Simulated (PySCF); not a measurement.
# CaSb (quartet): the SCF solver's settings

Aim: find out which solver settings change the answer for CaSb (quartet).

Computed with PySCF 2.14.0. Level: each script names its method and basis.

6 further runs of the same task are left out: 2 for a known fault of the program, 4 that didn't finish.

## Step 1: The system as given

CaSb (quartet): 2 atoms, charge 0, spin multiplicity 4.

No contacts short enough for the rule that draws bonds.

## Step 2: The base run

File input.py:

```python
from pyscf import gto, scf, mp

mol = gto.M(
    atom='Ca 0 0 0; Sb 0 0 3.398',
    basis='def2-svp',
    ecp={'Sb': 'def2-svp'},
    charge=0,
    spin=3,
    symmetry=True,
    verbose=4,
)
mf = scf.UHF(mol)
mf.kernel()
mp.MP2(mf, frozen=9).kernel()
mf.dip_moment()
print('orbital energies (hartree):', [e[max(0, n-3):n+3].round(4) for e, n in zip(mf.mo_energy, mol.nelec)])
```

Command:

```bash
$ OMP_NUM_THREADS=1 python input.py
```

Its log is not repeated here.

It gives: E(SCF) = -915.947937 Eh, E(MP2) − E(SCF) = -0.18551 Eh, ⟨S²⟩ = 3.789, μ = 4.94 D (of the SCF density).

The bond length is a typed value, not an optimised one. The quartet is typed in the script; nothing here shows that it is the ground state.

## Step 3: Smearing width 0.05 hartree

Edit 1 changes smearing width: none → 0.05 hartree; step after the SCF: mp2 → none.

input.py: that of step 2 with these lines changed.

```diff
@@ -1,2 +1,2 @@
-from pyscf import gto, scf, mp
+from pyscf import gto, scf
 
@@ -12,4 +12,4 @@
 mf = scf.UHF(mol)
+mf = scf.addons.smearing_(mf, sigma=0.05, method='fermi')
 mf.kernel()
-mp.MP2(mf, frozen=9).kernel()
 mf.dip_moment()
```

Command:

```bash
$ OMP_NUM_THREADS=1 python input.py
```

Standard output:

```text
PySCF version 2.14.0

[INPUT] verbose = 4
[INPUT] num. atoms = 2
[INPUT] num. electrons = 43
[INPUT] charge = 0
[INPUT] spin (= nelec alpha-beta = 2S) = 3
[INPUT] symmetry True subgroup None
[INPUT] Mole.unit = angstrom
[INPUT] Symbol           X                Y                Z      unit          X                Y                Z       unit  Magmom
[INPUT]  1 Ca     0.000000000000   0.000000000000   0.000000000000 AA    0.000000000000   0.000000000000   0.000000000000 Bohr   0.0
[INPUT]  2 Sb     0.000000000000   0.000000000000   3.398000000000 AA    0.000000000000   0.000000000000   6.421289371272 Bohr   0.0

nuclear repulsion = 71.6367030674514
point group symmetry = Coov
symmetry origin: [0.         0.         4.61247546]
symmetry axis x: [1. 0. 0.]
symmetry axis y: [0. 1. 0.]
symmetry axis z: [0. 0. 1.]
num. orbitals of irrep A1 = 20
num. orbitals of irrep E1x = 11
num. orbitals of irrep E1y = 11
num. orbitals of irrep E2x = 4
num. orbitals of irrep E2y = 4
number of shells = 20
number of NR pGTOs = 122
number of NR cGTOs = 50
basis = def2-svp
ecp = {'Sb': 'def2-svp'}

******** <class 'pyscf.scf.smearing.SmearingSymAdaptedUHF'> ********
method = SmearingSymAdaptedUHF
initial guess = minao
damping factor = 0
level_shift factor = 0
DIIS = <class 'pyscf.scf.diis.CDIIS'>
diis_start_cycle = 1
diis_space = 8
diis_damp = 0
SCF conv_tol = 1e-09
SCF conv_tol_grad = None
SCF max_cycles = 50
direct_scf = True
direct_scf_tol = 1e-13
number electrons alpha = 23  beta = 20
Freeze 0 electrons in irreps []
    43 free electrons in irreps A1 E1x E1y E2x E2y
Set gradient conv threshold to 3.16228e-05
init E= -889.982879704552
    sigma = 0.05  Optimized mu = -0.741739732399  entropy = 2.7037717539
    Total E(T) = -914.615887414985  Free energy = -914.75107600268  E0 = -914.683481708832
cycle= 1 E= -914.615887414985  delta_E= -24.6  |g|= 2.38  |ddm|=  6.6
    sigma = 0.05  Optimized mu = -0.0839542904086  entropy = 10.6270935484
    Total E(T) = -912.229273519764  Free energy = -912.760628197182  E0 = -912.494950858473
cycle= 2 E= -912.229273519764  delta_E= 2.39  |g|= 2.71  |ddm|= 4.01
    sigma = 0.05  Optimized mu = -0.212441528141  entropy = 2.90830416469
    Total E(T) = -915.353025349045  Free energy = -915.49844055728  E0 = -915.425732953162
cycle= 3 E= -915.353025349045  delta_E= -3.12  |g|=  1.4  |ddm|= 3.08
    sigma = 0.05  Optimized mu = -0.103767449956  entropy = 6.3111357478
    Total E(T) = -915.6109978464  Free energy = -915.92655463379  E0 = -915.768776240095
cycle= 4 E= -915.6109978464  delta_E= -0.258  |g|= 0.169  |ddm|= 0.958
    sigma = 0.05  Optimized mu = -0.118534752538  entropy = 6.39838411945
    Total E(T) = -915.630159543724  Free energy = -915.950078749696  E0 = -915.79011914671
cycle= 5 E= -915.630159543724  delta_E= -0.0192  |g|= 0.0456  |ddm|= 0.348
    sigma = 0.05  Optimized mu = -0.120224908918  entropy = 6.02399459902
    Total E(T) = -915.650497810012  Free energy = -915.951697539962  E0 = -915.801097674987
cycle= 6 E= -915.650497810012  delta_E= -0.0203  |g|= 0.0152  |ddm|= 0.0787
    sigma = 0.05  Optimized mu = -0.118151846917  entropy = 5.94270762685
    Total E(T) = -915.654955307917  Free energy = -915.952090689259  E0 = -915.803522998588
cycle= 7 E= -915.654955307917  delta_E= -0.00446  |g|= 0.00801  |ddm|= 0.0429
    sigma = 0.05  Optimized mu = -0.117625418692  entropy = 5.95838389684
    Total E(T) = -915.654233206966  Free energy = -915.952152401808  E0 = -915.803192804387
cycle= 8 E= -915.654233206966  delta_E= 0.000722  |g|= 0.00478  |ddm|= 0.025
    sigma = 0.05  Optimized mu = -0.117636739504  entropy = 5.95290873618
    Total E(T) = -915.654520473013  Free energy = -915.952165909822  E0 = -915.803343191417
cycle= 9 E= -915.654520473013  delta_E= -0.000287  |g|= 0.00208  |ddm|= 0.00495
    sigma = 0.05  Optimized mu = -0.117535139154  entropy = 5.95153770817
    Total E(T) = -915.65459776818  Free energy = -915.952174653588  E0 = -915.803386210884
cycle= 10 E= -915.65459776818  delta_E= -7.73e-05  |g|= 0.000847  |ddm|= 0.00713
    sigma = 0.05  Optimized mu = -0.117506578399  entropy = 5.95147705528
    Total E(T) = -915.654603628954  Free energy = -915.952177481719  E0 = -915.803390555336
cycle= 11 E= -915.654603628954  delta_E= -5.86e-06  |g|= 0.000155  |ddm|= 0.00699
    sigma = 0.05  Optimized mu = -0.11749284228  entropy = 5.95124456495
    Total E(T) = -915.654615300111  Free energy = -915.952177528358  E0 = -915.803396414234
cycle= 12 E= -915.654615300111  delta_E= -1.17e-05  |g|= 2.46e-05  |ddm|= 0.00129
    sigma = 0.05  Optimized mu = -0.11749494198  entropy = 5.95112079979
    Total E(T) = -915.654621491137  Free energy = -915.952177531126  E0 = -915.803399511132
cycle= 13 E= -915.654621491137  delta_E= -6.19e-06  |g|= 1.06e-05  |ddm|= 0.000149
    sigma = 0.05  Optimized mu = -0.117495210675  entropy = 5.9511413008
    Total E(T) = -915.654620466305  Free energy = -915.952177531345  E0 = -915.803398998825
cycle= 14 E= -915.654620466305  delta_E= 1.02e-06  |g|= 1.14e-06  |ddm|= 5.37e-05
    sigma = 0.05  Optimized mu = -0.11749507536  entropy = 5.95114104696
    Total E(T) = -915.654620479002  Free energy = -915.95217753135  E0 = -915.803399005176
cycle= 15 E= -915.654620479002  delta_E= -1.27e-08  |g|= 7.26e-07  |ddm|= 6.09e-06
    sigma = 0.05  Optimized mu = -0.117495040483  entropy = 5.95114440858
    Total E(T) = -915.654620310922  Free energy = -915.952177531351  E0 = -915.803398921137
cycle= 16 E= -915.654620310922  delta_E= 1.68e-07  |g|= 1.72e-07  |ddm|= 2.52e-06
    sigma = 0.05  Optimized mu = -0.117495026875  entropy = 5.95114485
    Total E(T) = -915.65462028885  Free energy = -915.952177531349  E0 = -915.803398910099
cycle= 17 E= -915.65462028885  delta_E= 2.21e-08  |g|= 7.86e-08  |ddm|= 4.67e-07
    sigma = 0.05  Optimized mu = -0.117495020889  entropy = 5.95114495491
    Total E(T) = -915.654620283605  Free energy = -915.95217753135  E0 = -915.803398907478
cycle= 18 E= -915.654620283605  delta_E= 5.24e-09  |g|= 4.71e-08  |ddm|= 1.48e-07
    sigma = 0.05  Optimized mu = -0.117495010317  entropy = 5.95114508446
    Total E(T) = -915.654620277127  Free energy = -915.95217753135  E0 = -915.803398904239
cycle= 19 E= -915.654620277127  delta_E= 6.48e-09  |g|= 2.77e-08  |ddm|= 4.52e-07
    sigma = 0.05  Optimized mu = -0.117495009908  entropy = 5.95114510138
    Total E(T) = -915.654620276281  Free energy = -915.95217753135  E0 = -915.803398903815
cycle= 20 E= -915.654620276281  delta_E= 8.46e-10  |g|= 1.74e-08  |ddm|= 7.48e-08
    sigma = 0.05  Optimized mu = -0.117495008368  entropy = 5.95114514915
    Total E(T) = -915.654620273894  Free energy = -915.952177531351  E0 = -915.803398902623
Extra cycle  E= -915.654620273894  delta_E= 2.39e-09  |g|= 1.49e-08  |ddm|= 6.59e-08
converged SCF energy = -915.654620273894  <S^2> = 0  2S+1 = 1
Dipole moment(X, Y, Z, Debye):  0.00000,  0.00000, -6.21778
orbital energies (hartree): [array([-0.1291, -0.1291, -0.0794,  0.0648,  0.0648,  0.0718]), array([-1.3713, -0.5956, -0.243 , -0.1291, -0.1291, -0.0794])]
```

It took 1.3 s on 1 thread of Arm Neoverse V1, shared host.

Outcome: E(SCF) = -915.654620 Eh (+7.9816 eV from the base), μ = 6.22 D.

Smearing with one chemical potential does not keep the typed spin. The energy is that at the smeared occupations, without the entropy term. Smearing with one chemical potential need not keep the typed spin, and ⟨S²⟩ has no meaning at fractional occupations.

## Step 4: Second-order solver on

Edit 2 changes second-order solver: off → on.

input.py: that of step 2 with these lines changed.

```diff
@@ -12,2 +12,3 @@
 mf = scf.UHF(mol)
+mf = mf.newton()
 mf.kernel()
```

Command:

```bash
$ OMP_NUM_THREADS=1 python input.py
```

Standard output, shortened:

```text
[lines on the frontier levels of each cycle are left out]
[... 32 set-up lines left out, the same as in an earlier log ...]
******** <class 'pyscf.soscf.newton_ah.SecondOrderSymAdaptedUHF'> ********
method = SecondOrderSymAdaptedUHF
[... 13 set-up lines left out, the same as in an earlier log ...]
******** <class 'pyscf.scf.uhf_symm.SymAdaptedUHF'> Newton solver flags ********
SCF tol = 1e-09
conv_tol_grad = None
max. SCF cycles = 50
[... 2 set-up lines left out, the same as in an earlier log ...]
max_cycle_inner = 12
max_stepsize = 0.05
ah_start_tol = 1e+09
ah_level_shift = 0
ah_conv_tol = 1e-12
ah_lindep = 1e-14
ah_start_cycle = 1
ah_max_cycle = 40
ah_grad_trust_region = 2.5
kf_interval = 4
kf_trust_region = 5
canonicalization = True
Set conv_tol_grad to 3.16228e-05
[... 1 set-up line left out, the same as in an earlier log ...]
[... 1 set-up line left out, the same as in an earlier log ...]
[... 1 set-up line left out, the same as in an earlier log ...]
[... 1 set-up line left out, the same as in an earlier log ...]
[... 1 set-up line left out, the same as in an earlier log ...]
[... 1 set-up line left out, the same as in an earlier log ...]
[... 1 set-up line left out, the same as in an earlier log ...]
[... 1 set-up line left out, the same as in an earlier log ...]
Initial guess E= -915.201101311739  |g|= 1.13082
macro= 0  E= -915.837523664313  delta_E= -0.636422  |g|= 0.707767  3 KF 15 JK
macro= 1  E= -915.941627301311  delta_E= -0.104104  |g|= 0.145456  3 KF 18 JK
macro= 2  E= -915.94793747731  delta_E= -0.00631018  |g|= 7.61518e-05  5 KF 21 JK
macro= 3  E= -915.947937485137  delta_E= -7.82779e-09  |g|= 3.01575e-05  1 KF 6 JK
macro= 4  E= -915.947937485137  delta_E= 1.13687e-13  |g|= 8.46152e-06  1 KF 2 JK
Canonicalize SCF orbitals
macro X = 5  E=-915.947937485137  |g|= 8.46152e-06  total 14 KF 68 JK
converged SCF energy = -915.947937485137  <S^2> = 3.7891831  2S+1 = 4.0195438

******** <class 'pyscf.mp.ump2.UMP2'> ********
nocc = (np.int64(14), np.int64(11)), nmo = (41, 41)
frozen orbitals 9
E(UMP2) = -916.133449136589  E_corr = -0.185511651451744
E(SCS-UMP2) = -916.121113629739  E_corr = -0.173176144601707
E_corr(same-spin) = -0.0570436582389066
E_corr(oppo-spin) = -0.128467993212837
Dipole moment(X, Y, Z, Debye):  0.00000,  0.00000, -4.93503
orbital energies (hartree): [array([-0.2882, -0.2876, -0.214 ,  0.0545,  0.0545,  0.0623]), array([-1.3533e+00, -5.0720e-01, -2.2670e-01, -1.0000e-04,  4.5100e-02,
        4.5100e-02])]
```

It took 1.7 s on 1 thread of Arm Neoverse V1, shared host.

This run: E(SCF) = -915.947937 Eh (no change), 5 macro-iterations, E(MP2) − E(SCF) = -0.18551 Eh, ⟨S²⟩ = 3.789, μ = 4.94 D (of the SCF density).

## Step 5: Comparison

```csv
run,E(SCF) (hartree),from base (eV),cycles,"gap, α spin (eV)",SCF dipole (D),after the SCF
base,-915.947937,0,16,7.31,4.94,"MP2 correlation -5.048 eV, core frozen"
smearing width 0.05 hartree,-915.654620,+7.9816,20,n/a,6.22,n/a
second-order solver on,-915.947937,0.0000,5 macro,7.31,4.94,"MP2 correlation -5.048 eV, core frozen"
```

Wall time on 1 thread of Arm Neoverse V1, shared host, start-up included: base 1.4 s; smearing width 0.05 hartree 1.3 s; second-order solver on 1.7 s.

Distance from each run's final energy (log10 hartree) by cycle:

```csv
run,cycle 1,cycle 2,cycle 3,cycle 5,cycle 8,cycle 12
base,-0.1,-0.5,-1.5,-2.6,-4.2,-6.7
smearing width 0.05 hartree,0.0,0.5,-0.5,-1.6,-3.4,-5.3
second-order solver on,-1.0,-2.2,-8.1,< -11,done,done
```

What this shows: The SCF energy stays the same, to the digits that matter, with second-order solver on.
